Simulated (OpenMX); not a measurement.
ZrB in OpenMX: the effect of volume scale

ZrB:

```
Zr B
1.0
     0.00000    2.22801    2.22801
     2.22801    0.00000    2.22801
     2.22801    2.22801    0.00000
Zr B
1 1
Direct
  0.00000 0.00000 0.00000
  0.50000 0.50000 0.50000
```

Alike in all runs:

```yaml
Program: OpenMX 3.8.5
Task: band structure
Functional: PBE
Potentials_or_basis: OpenMX 2013 PBE set, Zr7.0-s3p2d2, B7.0-s2p2d1, grid cutoff 400 Ry
k_mesh: 7 × 7 × 7
Occupations: fermi-dirac, width 0.05 eV
Spin: no spin polarisation
```

**Question.** One run gave: pressure 77.9 GPa. Which volume scale did it use?
A. 0.88
B. 1.08
C. 0.96
D. 1.04
E. 1

**Answer.** A.

```tsv
volume scale	pressure (GPa)
0.88	77.9
0.92	62.0
0.96	47.3
1	35.0
1.04	24.7
1.08	15.9
```

Caveats: the basis of atomic orbitals isn't converged, which shifts pressures, moduli and gaps; the cell as given lies far from equilibrium (some runs).

Run times: 6 timed runs behind this (PBE band structure; inputs of 2 atoms) took 73 s to 1.7 min of wall time each (median 89 s), on one thread of Arm Neoverse V1. Launch command: `openmx ZrB.dat -nt 1 > ZrB.std`. The hosts were shared with other jobs.
